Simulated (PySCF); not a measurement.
# CH8BN2P (SMILES CNB(N)P): levels of theory compared

We compute a comparison of 6 runs (HF/STO-3G, HF/aug-cc-pVDZ, CAM-B3LYP/3-21G, B3LYP/6-31G*, PBE0/def2-SVP, MP2/6-31G) of CH8BN2P. Input form: a Python script.

The calculation is run with PySCF 2.14.0.

## 1. The molecule

The species is CH8BN2P (13 atoms), meant as a singlet with charge 0. SMILES: `CNB(N)P`. The coordinates come from a GFN2-xTB relaxation. This is one conformer, not always the lowest.

Bond lengths: C1–N2 1.443 Å, N2–B3 1.400 Å, B3–N4 1.404 Å, B3–P5 1.935 Å, C1–H6 1.090 Å, C1–H7 1.094 Å, C1–H8 1.096 Å, N2–H9 1.010 Å, N4–H10 1.005 Å, N4–H11 1.004 Å, P5–H12 1.386 Å, P5–H13 1.385 Å. Some angles: C1–N2–B3 127.5°, N2–B3–N4 120.1°, N2–B3–P5 120.4°, N4–B3–P5 119.4°, C1–N2–H9 112.8°, B3–N2–H9 119.7°, N2–C1–H6 109.0°, N2–C1–H7 110.9°, N2–C1–H8 111.4°, B3–N4–H10 123.5°.

## 2. Energy and gradient at HF/STO-3G (run 1)

Contents of calc.py:

```python
import pyscf.grad
from pyscf import gto

system = gto.M(
    atom='''
C       -1.233030      -0.046590       1.475300
N       -0.102890      -0.588130       0.760710
B        0.382420      -0.194820      -0.491690
N        1.481600      -0.856940      -1.060460
P       -0.486820       1.224670      -1.477840
H       -1.751330       0.666140       0.833230
H       -1.935770      -0.837950       1.751610
H       -0.917790       0.470240       2.388520
H        0.363290      -1.325980       1.268050
H        1.941210      -1.639890      -0.628440
H        1.844140      -0.642310      -1.971740
H       -0.187640       2.231460      -0.573720
H        0.602610       1.540100      -2.273530
''',
    verbose=3,
    max_memory=1860,
    basis='sto-3g',
)

mf = system.RHF()
mf.conv_tol = 1e-10
mf.kernel()
if not mf.converged:
    mf = mf.newton().run(mf.mo_coeff, mf.mo_occ)

e_tot = mf.e_tot
print('E = %.10f Eh' % e_tot)
grad = mf.Gradients().kernel()
mf.analyze()
```

Started as:

```sh
$ OMP_NUM_THREADS=1 python calc.py
```

The log of the run:

```text
converged SCF energy = -510.91651647919
[... 11 lines left out ...]
MO #2   energy= -15.3008904775678  occ= 2
[... 6 lines left out ...]
MO #9   energy= -5.02206469696627  occ= 2
[... 6 lines left out ...]
MO #16  energy= -0.59585587077466  occ= 2
[... 6 lines left out ...]
MO #23  energy= -0.286842017531171 occ= 2
[... 6 lines left out ...]
MO #30  energy= 0.649225991302773  occ= 0
[... 6 lines left out ...]
MO #37  energy= 1.01065935980768   occ= 0
[... 14 lines left out ...]
Dipole moment(X, Y, Z, Debye):  1.10179, -1.19616,  0.85482
```

Run time: 6 s. Hardware: 1 thread of Intel Xeon at 2.50GHz (Skylake/Cascade Lake), shared host; peak memory 0.12 GiB.

## 3. Energy and gradient at HF/aug-cc-pVDZ (run 2)

Contents of calc.py:

```python
import pyscf.grad
from pyscf import gto

mol = gto.M(
    atom=[
    ('C', (-1.233030, -0.046590, 1.475300)),
    ('N', (-0.102890, -0.588130, 0.760710)),
    ('B', (0.382420, -0.194820, -0.491690)),
    ('N', (1.481600, -0.856940, -1.060460)),
    ('P', (-0.486820, 1.224670, -1.477840)),
    ('H', (-1.751330, 0.666140, 0.833230)),
    ('H', (-1.935770, -0.837950, 1.751610)),
    ('H', (-0.917790, 0.470240, 2.388520)),
    ('H', (0.363290, -1.325980, 1.268050)),
    ('H', (1.941210, -1.639890, -0.628440)),
    ('H', (1.844140, -0.642310, -1.971740)),
    ('H', (-0.187640, 2.231460, -0.573720)),
    ('H', (0.602610, 1.540100, -2.273530)),
],
    max_memory=1860,
    basis='aug-cc-pvdz',
    verbose=4,
)

hf = mol.RHF()
hf.conv_tol = 1e-10
hf.kernel()
if not hf.converged:
    hf = hf.newton().run(hf.mo_coeff, hf.mo_occ)

e_tot = hf.e_tot
print(f'total energy: {e_tot:.8f} hartree')
grad = hf.Gradients().kernel()
hf.analyze()
```

Started as:

```sh
$ OMP_NUM_THREADS=1 python calc.py
```

The log of the run:

```text
PySCF version 2.14.0

[... 111 lines left out ...]
MO #21  energy= -0.468914647640007 occ= 2
[... 33 lines left out ...]
MO #55  energy= 0.296216213328424  occ= 0
[... 33 lines left out ...]
MO #89  energy= 0.629638567960165  occ= 0
[... 33 lines left out ...]
MO #123 energy= 1.16274755702102   occ= 0
[... 33 lines left out ...]
MO #157 energy= 2.16617091351057   occ= 0
[... 33 lines left out ...]
MO #191 energy= 3.86596431640863   occ= 0
[... 207 lines left out ...]
Dipole moment(X, Y, Z, Debye):  1.45556, -1.50580,  1.32317
```

Run time: 3.2 min. Hardware: 1 thread of Intel Xeon at 2.50GHz (Skylake/Cascade Lake), shared host; peak memory 1.4 GiB.

Runs 3 to 5 aren't shown in full; the table further down has their settings and results.

## 4. Energy and forces at MP2/6-31G (run 6)

Contents of input.py:

```python
import pyscf.grad
from pyscf import gto, scf, mp

mol = gto.M(
    atom='''
C   -1.233030  -0.046590   1.475300
N   -0.102890  -0.588130   0.760710
B    0.382420  -0.194820  -0.491690
N    1.481600  -0.856940  -1.060460
P   -0.486820   1.224670  -1.477840
H   -1.751330   0.666140   0.833230
H   -1.935770  -0.837950   1.751610
H   -0.917790   0.470240   2.388520
H    0.363290  -1.325980   1.268050
H    1.941210  -1.639890  -0.628440
H    1.844140  -0.642310  -1.971740
H   -0.187640   2.231460  -0.573720
H    0.602610   1.540100  -2.273530
''',
    basis='6-31g',
    spin=0,
    verbose=3,
    max_memory=1860,
)

mf = scf.RHF(mol)
mf.conv_tol = 1e-10
mf.kernel()
if not mf.converged:
    mf = mf.newton().run(mf.mo_coeff, mf.mo_occ)

pt = mp.MP2(mf, frozen=9).run()
e_tot = pt.e_tot
print(f'total energy: {e_tot:.8f} hartree')
grad = pt.Gradients().kernel()
dip = mf.dip_moment()
pop, q = mf.mulliken_pop()
```

Started as:

```sh
$ OMP_NUM_THREADS=1 python input.py
```

The log of the run:

```text
converged SCF energy = -516.790945139825
[... 2 lines left out ...]
total energy: -517.20770563 hartree
[... 8 lines left out ...]
Dipole moment(X, Y, Z, Debye):  1.83974, -1.63220,  1.52848
[... 79 lines left out ...]
charge of   12H =     -0.06589
```

Wall time 25 s (1 thread of Intel Xeon at 2.50GHz (Skylake/Cascade Lake), shared host); peak memory 0.27 GiB.

## 5. All runs side by side

| run | level | integration grid | frozen core orbitals | energy (Eh) | dipole moment (D) of the reference | HOMO energy (eV) | LUMO energy (eV) | wall time |
| --- | --- | --- | --- | --- | --- | --- | --- | --- |
| 1 | HF/STO-3G | – | – | -510.916516 | 1.84 | -6.90 | 10.53 | 6 s |
| 2 | HF/aug-cc-pVDZ | – | – | -516.949092 | 2.48 | -9.47 | 0.82 | 3.2 min |
| 3 | CAM-B3LYP/3-21G | 5 | – | -515.884348 | 3.24 | -7.47 | 3.16 | 54 s |
| 4 | B3LYP/6-31G* (spherical functions) | 5 | – | -518.691391 | 2.86 | -6.02 | 1.34 | 77 s |
| 5 | PBE0/def2-SVP | 5 | – | -518.126066 | 2.76 | -6.43 | 1.44 | 91 s |
| 6 | MP2/6-31G | – | 9 | -517.207706 | 2.90 | -9.34 | 5.11 | 25 s |

## 6. Results

| quantity | value |
| --- | --- |
| run 6: total energy | -517.20771 Eh |
| run 6: dipole moment (Hartree–Fock density) | 2.90 D |
| run 6: HOMO energy (Hartree–Fock orbitals) | -9.34 eV |
| run 6: LUMO energy (Hartree–Fock orbitals) | 5.11 eV |
| run 6: HOMO–LUMO gap (Hartree–Fock orbitals) | 14.45 eV |
| run 6: correlation energy (9 core orbitals frozen) | -416.8 mEh |
| run 6: largest force on an atom | 1.535 eV/Å |

**Reading.** Over runs 1, 2, 3, 4, 5 the dipole moment (its size) runs from 1.84 D (HF/STO-3G) to 3.24 D (CAM-B3LYP/3-21G). The two ends differ in method and basis. Over runs 1, 2, 3, 4, 5 the HOMO–LUMO gap runs from 7.36 eV (B3LYP/6-31G*) to 17.43 eV (HF/STO-3G). Totals of different functionals can't be ranked against each other. In run 1 the basis is minimal, so the values are rough. All runs together took 7.4 min, the longest 3.2 min.
